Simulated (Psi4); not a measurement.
# SnGeH6 (SMILES [GeH3][SnH3]): CAM-B3LYP/def2-SVP (core potential)

Aim: the energy change on altering one bond length of SnGeH6 at CAM-B3LYP/def2-SVP (core potential), from 2 runs. 

The calculation is run with Psi4 1.11.

## (1) Starting point

The species is SnGeH6 (8 atoms), meant as a singlet with charge 0. As SMILES, `[GeH3][SnH3]`. The coordinates come from a PBE0-D4/def2-TZVP relaxation.

Bond lengths: Ge1–Sn2 2.595 Å, Ge1–H3 1.538 Å, Ge1–H4 1.538 Å, Ge1–H5 1.538 Å, Sn2–H6 1.707 Å, Sn2–H7 1.707 Å, Sn2–H8 1.707 Å. Some angles: Ge1–Sn2–H6 110.4°, Ge1–Sn2–H7 110.5°, Ge1–Sn2–H8 110.4°, Sn2–Ge1–H3 110.4°, Sn2–Ge1–H4 110.4°, Sn2–Ge1–H5 110.4°, H6–Sn2–H7 108.5°, H6–Sn2–H8 108.5°, H7–Sn2–H8 108.5°, H3–Ge1–H4 108.5°.

## (2) Energy and forces at CAM-B3LYP/def2-SVP (core potential)

geh6sn.xyz

```xyz
8
GeH6Sn
Ge    -0.754100     0.285800    -1.041300
Sn     0.751500    -0.290300     0.992300
H     -1.830800     1.307300    -0.639500
H     -1.453400    -0.978600    -1.567000
H      0.087500     0.886500    -2.179300
H     -0.187600    -0.932800     2.265200
H      1.931000    -1.444200     0.553800
H      1.547900     1.109100     1.560100
```

run.py

```python
import numpy as np
from ase.calculators.psi4 import Psi4
from ase.io import read

atoms = read('geh6sn.xyz')
calc = Psi4(atoms=atoms, method='cam-b3lyp', basis='def2-SVP', memory='2200MB', num_threads=1, charge=0, multiplicity=1, label='geh6sn')
calc.psi4.set_options({'puream': True, 'e_convergence': 1e-09, 'd_convergence': 1e-08, 'scf_type': 'pk', 'dft_radial_points': 99, 'dft_spherical_points': 590})
atoms.calc = calc

forces = atoms.get_forces()
print(f'energy: {atoms.get_potential_energy():.6f} eV')
print('forces / eV A^-1')
print(np.round(forces, 5))
```

On the command line:

```bash
$ python run.py
```

geh6sn.dat (excerpt; [...] marks lines left out):

```text
[...]
    !!!  WARNING: ECP capability is in beta. Please check occupations closely.  !!!
[...]
  Running in c1 symmetry.
[...]
  Nuclear repulsion =  223.743526757569867
[...]
  Multiplicity = 1
[...]
  Nalpha       = 30
  Nbeta        = 30
[...]
    Number of basis functions: 88
[...]
   @RKS iter   1: -2293.20324833380437   -3.22198e+00   2.73984e-02 DIIS/ADIIS
[...]
   @RKS iter  10: -2294.71076839252055   -3.22871e-11   6.02208e-09 DIIS
[...]
    Orbital Energies [Eh]
    ---------------------
    Doubly Occupied:
       1A   -398.771234     2A    -49.833557     3A    -44.369548
       4A    -44.369132     5A    -44.369132     6A     -6.291158
       7A     -5.174096     8A     -4.466724     9A     -4.465852
      10A     -4.465851    11A     -3.516519    12A     -3.515901
      13A     -3.515901    14A     -1.289613    15A     -1.289612
      16A     -1.288845    17A     -1.286915    18A     -1.286915
      19A     -1.096946    20A     -1.096946    21A     -1.095073
      22A     -1.091916    23A     -1.091915    24A     -0.646116
      25A     -0.572092    26A     -0.411531    27A     -0.411525
      28A     -0.379331    29A     -0.379319    30A     -0.333900
[...]
  @RKS Final Energy: -2294.71076839252055
   => Energetics <=
    Nuclear Repulsion Energy =            223.7435267575698674
    One-Electron Energy =               -3720.3816363620640004
    Two-Electron Energy =                1278.1300159421350600
    DFT Exchange-Correlation Energy =     -76.2026747301616183
    Empirical Dispersion Energy =           0.0000000000000000
    VV10 Nonlocal Energy =                  0.0000000000000000
    Total Energy =                      -2294.7107683925205492
[...]
 Multipole Moments:
 ------------------------------------------------------------------------------------
     Multipole            Electronic (a.u.)      Nuclear  (a.u.)        Total (a.u.)
 ------------------------------------------------------------------------------------
 L = 1.  Multiply by 2.5417464519 to convert [e a0] to [Debye]
 Dipole X            :         33.7051316          -33.7272120           -0.0220805
 Dipole Y            :        -12.8968261           12.9052945            0.0084685
 Dipole Z            :         45.5220646          -45.5524116           -0.0303470
 Magnitude           :                                                    0.0384734
[...]
  -Total Gradient:
     Atom            X                  Y                   Z
    ------   -----------------  -----------------  -----------------
       1        0.000625030774    -0.000260489164     0.000874931722
       2       -0.000167531133     0.000074612995    -0.000255098659
       3       -0.000217485624     0.000276271685     0.000315715228
       4       -0.000083071126    -0.000455537043     0.000008046224
       5        0.000411010311     0.000148462421    -0.000179777839
       6        0.000400442905     0.000320590533    -0.000637188222
       7       -0.000575457829     0.000540096023     0.000173596312
       8       -0.000393978150    -0.000643186529    -0.000301559631
[...]
```

On the terminal:

```text
energy: -62442.260533 eV
forces / eV A^-1
[[-0.03214  0.01339 -0.04499]
 [ 0.00861 -0.00384  0.01312]
 [ 0.01118 -0.01421 -0.01623]
 [ 0.00427  0.02342 -0.00041]
 [-0.02113 -0.00763  0.00924]
 [-0.02059 -0.01649  0.03277]
 [ 0.02959 -0.02777 -0.00893]
 [ 0.02026  0.03307  0.01551]]
```

Wall time 26 s (1 thread of Intel Xeon Platinum 8488C (Sapphire Rapids), shared host); peak memory 1.3 GiB.

## (3) The distorted shape: a single-point energy at CAM-B3LYP/def2-SVP (core potential)

geh6sn.xyz

```xyz
8
GeH6Sn
Ge    -1.006600     0.105576    -0.699873
Sn     0.499000    -0.470524     1.333727
H     -2.083300     1.127076    -0.298073
H     -1.705900    -1.158824    -1.225573
H      0.087500     0.886500    -2.179300
H     -0.440100    -1.113024     2.606627
H      1.678500    -1.624424     0.895227
H      1.295400     0.928876     1.901527
```

calc.py

```python
import psi4

psi4.set_memory(2200000000)
psi4.set_num_threads(1)
psi4.set_output_file('geh6sn.out', False)

with open('geh6sn.xyz') as f:
    atoms = ''.join(f.readlines()[2:])
mol = psi4.geometry('0 1\n' + atoms + 'symmetry c1\nno_reorient\nno_com')

options = {'basis': 'def2-SVP', 'reference': 'rks', 'puream': True, 'e_convergence': 1e-09, 'd_convergence': 1e-08, 'scf_type': 'pk', 'dft_radial_points': 99, 'dft_spherical_points': 590}
psi4.set_options(options)

E, wfn = psi4.energy("cam-b3lyp", return_wfn=True)
psi4.oeprop(wfn, "DIPOLE", "LOWDIN_CHARGES", "MAYER_INDICES", title="CAM-B3LYP")
print(f'cam-b3lyp energy: {E:.10f} Eh')
```

On the command line:

```bash
$ python calc.py
```

geh6sn.out (excerpt; [...] marks lines left out):

```text
[...]
    !!!  WARNING: ECP capability is in beta. Please check occupations closely.  !!!
[...]
  Running in c1 symmetry.
[...]
  Nuclear repulsion =  220.817860951868454
[...]
  Multiplicity = 1
[...]
  Nalpha       = 30
  Nbeta        = 30
[...]
    Number of basis functions: 88
[...]
   @RKS iter   1: -2293.06238532516136   -3.27601e+00   2.75638e-02 ADIIS/DIIS
[...]
   @RKS iter  11: -2294.67361763093822   -7.27596e-12   4.16504e-09 DIIS
[...]
    Orbital Energies [Eh]
    ---------------------
    Doubly Occupied:
       1A   -398.785327     2A    -49.846404     3A    -44.382847
       4A    -44.382060     5A    -44.381771     6A     -6.303759
       7A     -5.179105     8A     -4.479964     9A     -4.478254
      10A     -4.477691    11A     -3.521762    12A     -3.520824
      13A     -3.520770    14A     -1.301477    15A     -1.301201
      16A     -1.300642    17A     -1.299323    18A     -1.298629
      19A     -1.101893    20A     -1.101862    21A     -1.100292
      22A     -1.096935    23A     -1.096844    24A     -0.640752
      25A     -0.570967    26A     -0.417342    27A     -0.393890
      28A     -0.383176    29A     -0.363550    30A     -0.333139
[...]
  @RKS Final Energy: -2294.67361763093822
   => Energetics <=
    Nuclear Repulsion Energy =            220.8178609518684539
    One-Electron Energy =               -3714.1138929442722656
    Two-Electron Energy =                1274.7681514064693147
    DFT Exchange-Correlation Energy =     -76.1457370450040543
    Empirical Dispersion Energy =           0.0000000000000000
    VV10 Nonlocal Energy =                  0.0000000000000000
    Total Energy =                      -2294.6736176309382245
[...]
 Multipole Moments:
 ------------------------------------------------------------------------------------
     Multipole            Electronic (a.u.)      Nuclear  (a.u.)        Total (a.u.)
 ------------------------------------------------------------------------------------
 L = 1.  Multiply by 2.5417464519 to convert [e a0] to [Debye]
 Dipole X            :         42.1949601          -42.3319439           -0.1369838
 Dipole Y            :         14.8566580          -14.9797003           -0.1230422
 Dipole Z            :        -16.0922655           16.3395037            0.2472382
 Magnitude           :                                                    0.3082704
[...]
```

The script printed:

```text
cam-b3lyp energy: -2294.6736176309 Eh
```

It took 15 s on 1 thread of Intel Xeon Platinum 8488C (Sapphire Rapids), shared host; peak memory 1.2 GiB.

## (4) Results

Level: CAM-B3LYP/def2-SVP (core potential).

| quantity | value |
| --- | --- |
| first shape: total energy | -2294.71077 Eh |
| first shape: dipole moment | 0.10 D |
| first shape: HOMO energy | -9.09 eV |
| first shape: LUMO energy | 1.09 eV |
| first shape: HOMO–LUMO gap | 10.18 eV |
| first shape: largest force on an atom | 0.057 eV/Å |
| distorted shape: total energy | -2294.67362 Eh |
| distorted shape: dipole moment | 0.78 D |
| distorted shape: HOMO energy | -9.07 eV |
| distorted shape: LUMO energy | 0.08 eV |
| distorted shape: HOMO–LUMO gap | 9.15 eV |
| energy change with the Ge1–H5 bond stretched from 1.538 to 1.999 Å | 1.011 eV |

In words: With the Ge1–H5 bond stretched from 1.538 to 1.999 Å the energy rises by 1.01 eV (23 kcal/mol). The first shape isn't relaxed at this level, so the change isn't measured from a minimum.
